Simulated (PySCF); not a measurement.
# AlGeH3Cl2 (SMILES [Cl][Al]([Cl])[GeH3]) at 6 levels

Wanted: a comparison of 6 runs (B3LYP/6-31G*, BHLYP/cc-pVDZ, M06-2X/cc-pVDZ, PBE/cc-pVDZ, revPBE/cc-pVDZ, wB97X/cc-pVDZ) of AlGeH3Cl2. The job is set up through a Python script.

Program for the calculation: PySCF 2.14.0.

2 further runs of the same task are left out: 2 set aside as unsound or not needed.

## (1) The molecule

The species is AlGeH3Cl2 (7 atoms), meant as a singlet with charge 0. SMILES: `[Cl][Al]([Cl])[GeH3]`. The shape is that of a PBE0-D4/def2-TZVP optimisation.

Bond lengths: Cl1–Al2 2.090 Å, Al2–Cl3 2.090 Å, Al2–Ge4 2.455 Å, Ge4–H5 1.538 Å, Ge4–H6 1.538 Å, Ge4–H7 1.536 Å. Angles: Cl1–Al2–Cl3 117.0°, Cl1–Al2–Ge4 120.8°, Cl3–Al2–Ge4 122.2°, Al2–Ge4–H5 110.1°, Al2–Ge4–H6 110.1°, Al2–Ge4–H7 111.5°, H5–Ge4–H6 107.8°, H5–Ge4–H7 108.6°, H6–Ge4–H7 108.6°.

## (2) A single-point energy at B3LYP/6-31G(d) (spherical functions) (run 1)

input.py reads:

```python
# [Cl][Al]([Cl])[GeH3]
from pyscf import gto, dft

molecule = gto.Mole()
molecule.atom = '''
Cl    -0.801433    -5.011743     2.481399
Al     1.171252    -1.796185     1.310525
Cl     4.979050    -1.559780     2.329276
Ge    -0.941840     1.523119    -1.147631
H     -1.998952     0.415362    -3.618070
H     -3.172094     2.615003     0.363016
H      0.879668     3.685344    -1.805066
'''
molecule.unit = 'bohr'
molecule.verbose = 4
molecule.max_memory = 1860
molecule.charge = 0
molecule.basis = '6-31g*'
molecule.build()

mf = dft.RKS(molecule)
mf.xc = 'b3lyp'
mf.grids.level = 5
mf.conv_tol = 1e-10
mf.kernel()
if not mf.converged:
    mf = mf.newton().run(mf.mo_coeff, mf.mo_occ)

etot = mf.e_tot
print(f'total energy: {etot:.8f} hartree')
```

Started as:

```console
$ OMP_NUM_THREADS=1 python input.py
```

Standard output:

```text
PySCF version 2.14.0

[... 75 lines left out ...]
converged SCF energy = -3241.53084868884
total energy: -3241.53084869 hartree
```

It took 25 s on 1 thread of Arm Neoverse V1, shared host; peak memory 0.49 GiB.

## (3) The energy at BHLYP/cc-pVDZ (run 2)

mol.xyz reads:

```xyz
7

Cl    -0.424100    -2.652100     1.313100
Al     0.619800    -0.950500     0.693500
Cl     2.634800    -0.825400     1.232600
Ge    -0.498400     0.806000    -0.607300
H     -1.057800     0.219800    -1.914600
H     -1.678600     1.383800     0.192100
H      0.465500     1.950200    -0.955200
```

calc.py reads:

```python
from pyscf import gto, dft

mol = gto.M(
    atom='mol.xyz',
    max_memory=1860,
    spin=0,
    basis='cc-pvdz',
    verbose=3,
)

mf = dft.RKS(mol)
mf.xc = 'bhandhlyp'
mf.grids.level = 5
mf.conv_tol = 1e-10
mf.kernel()
if not mf.converged:
    mf = mf.newton().run(mf.mo_coeff, mf.mo_occ)

e_final = mf.e_tot
print('E(%s) = %.9f' % ('BHLYP', e_final))
```

Started as:

```console
$ OMP_NUM_THREADS=1 python calc.py
```

Standard output:

```text
converged SCF energy = -3241.73692745664
E(BHLYP) = -3241.736927457
```

It took 24 s on 1 thread of Arm Neoverse V1, shared host; peak memory 0.51 GiB.

## (4) A single-point energy at M06-2X/cc-pVDZ (run 3)

calc.py reads:

```python
# [Cl][Al]([Cl])[GeH3]
from pyscf import gto, dft

mol = gto.Mole()
mol.atom = '''
Cl    -0.424100    -2.652100     1.313100
Al     0.619800    -0.950500     0.693500
Cl     2.634800    -0.825400     1.232600
Ge    -0.498400     0.806000    -0.607300
H     -1.057800     0.219800    -1.914600
H     -1.678600     1.383800     0.192100
H      0.465500     1.950200    -0.955200
'''
mol.basis = 'cc-pvdz'
mol.verbose = 3
mol.spin = 0
mol.max_memory = 1860
mol.build()

mf = dft.RKS(mol)
mf.xc = 'm06-2x'
mf.grids.level = 5
mf.conv_tol = 1e-10
mf.kernel()
if not mf.converged:
    mf = mf.newton().run(mf.mo_coeff, mf.mo_occ)

e_tot = mf.e_tot
print('Final energy', e_tot)
```

Started as:

```console
$ OMP_NUM_THREADS=1 python calc.py
```

Standard output:

```text
converged SCF energy = -3241.69367957615
Final energy -3241.6936795761503
```

Wall time 42 s (1 thread of Arm Neoverse V1, shared host); peak memory 0.52 GiB.

Runs 4 to 5 aren't shown in full; the table further down has their settings and results.

## (5) A single-point energy at wB97X/cc-pVDZ (run 6)

mol.xyz is that of step 3.

job.py reads:

```python
from pyscf import gto, dft

molecule = gto.M(
    atom='mol.xyz',
    max_memory=1860,
    basis='cc-pvdz',
    verbose=3,
    spin=0,
)

mf = dft.RKS(molecule, xc='wb97x')
mf.grids.level = 5
mf.conv_tol = 1e-10
mf.kernel()
if not mf.converged:
    mf = mf.newton().run(mf.mo_coeff, mf.mo_occ)

e_final = mf.e_tot
print('E = %.10f Eh' % e_final)
```

Started as:

```console
$ OMP_NUM_THREADS=1 python job.py
```

Standard output:

```text
converged SCF energy = -3241.78604954153
E = -3241.7860495415 Eh
```

Wall time 46 s (1 thread of Arm Neoverse V1, shared host); peak memory 0.51 GiB.

## (6) All runs side by side

```csv
run,level,energy (Eh),dipole moment (D),HOMO energy (eV),LUMO energy (eV),wall time
1,B3LYP/6-31G* (spherical functions),-3241.530849,1.72,-8.05,-1.89,25 s
2,BHLYP/cc-pVDZ,-3241.736927,1.48,-9.23,-0.92,24 s
3,M06-2X/cc-pVDZ,-3241.693680,1.47,-9.23,-1.10,42 s
4,PBE/cc-pVDZ,-3240.909533,1.39,-7.10,-2.45,26 s
5,revPBE/cc-pVDZ,-3241.361346,1.37,-7.06,-2.37,26 s
6,wB97X/cc-pVDZ,-3241.786050,1.53,-10.48,0.21,46 s
```

## (7) What came out

```
            quantity           value
 run 6: total energy  -3241.78605 Eh
run 6: dipole moment          1.53 D
  run 6: HOMO energy       -10.48 eV
  run 6: LUMO energy         0.21 eV
run 6: HOMO–LUMO gap        10.68 eV
```

The dipole moment (its size) runs from 1.37 D (revPBE/cc-pVDZ) to 1.72 D (B3LYP/6-31G*). The two ends differ in method and basis. The HOMO–LUMO gap runs from 4.65 eV (PBE/cc-pVDZ) to 10.68 eV (wB97X/cc-pVDZ). Totals of different functionals can't be ranked against each other. All runs together took 3.1 min, the longest 46 s.
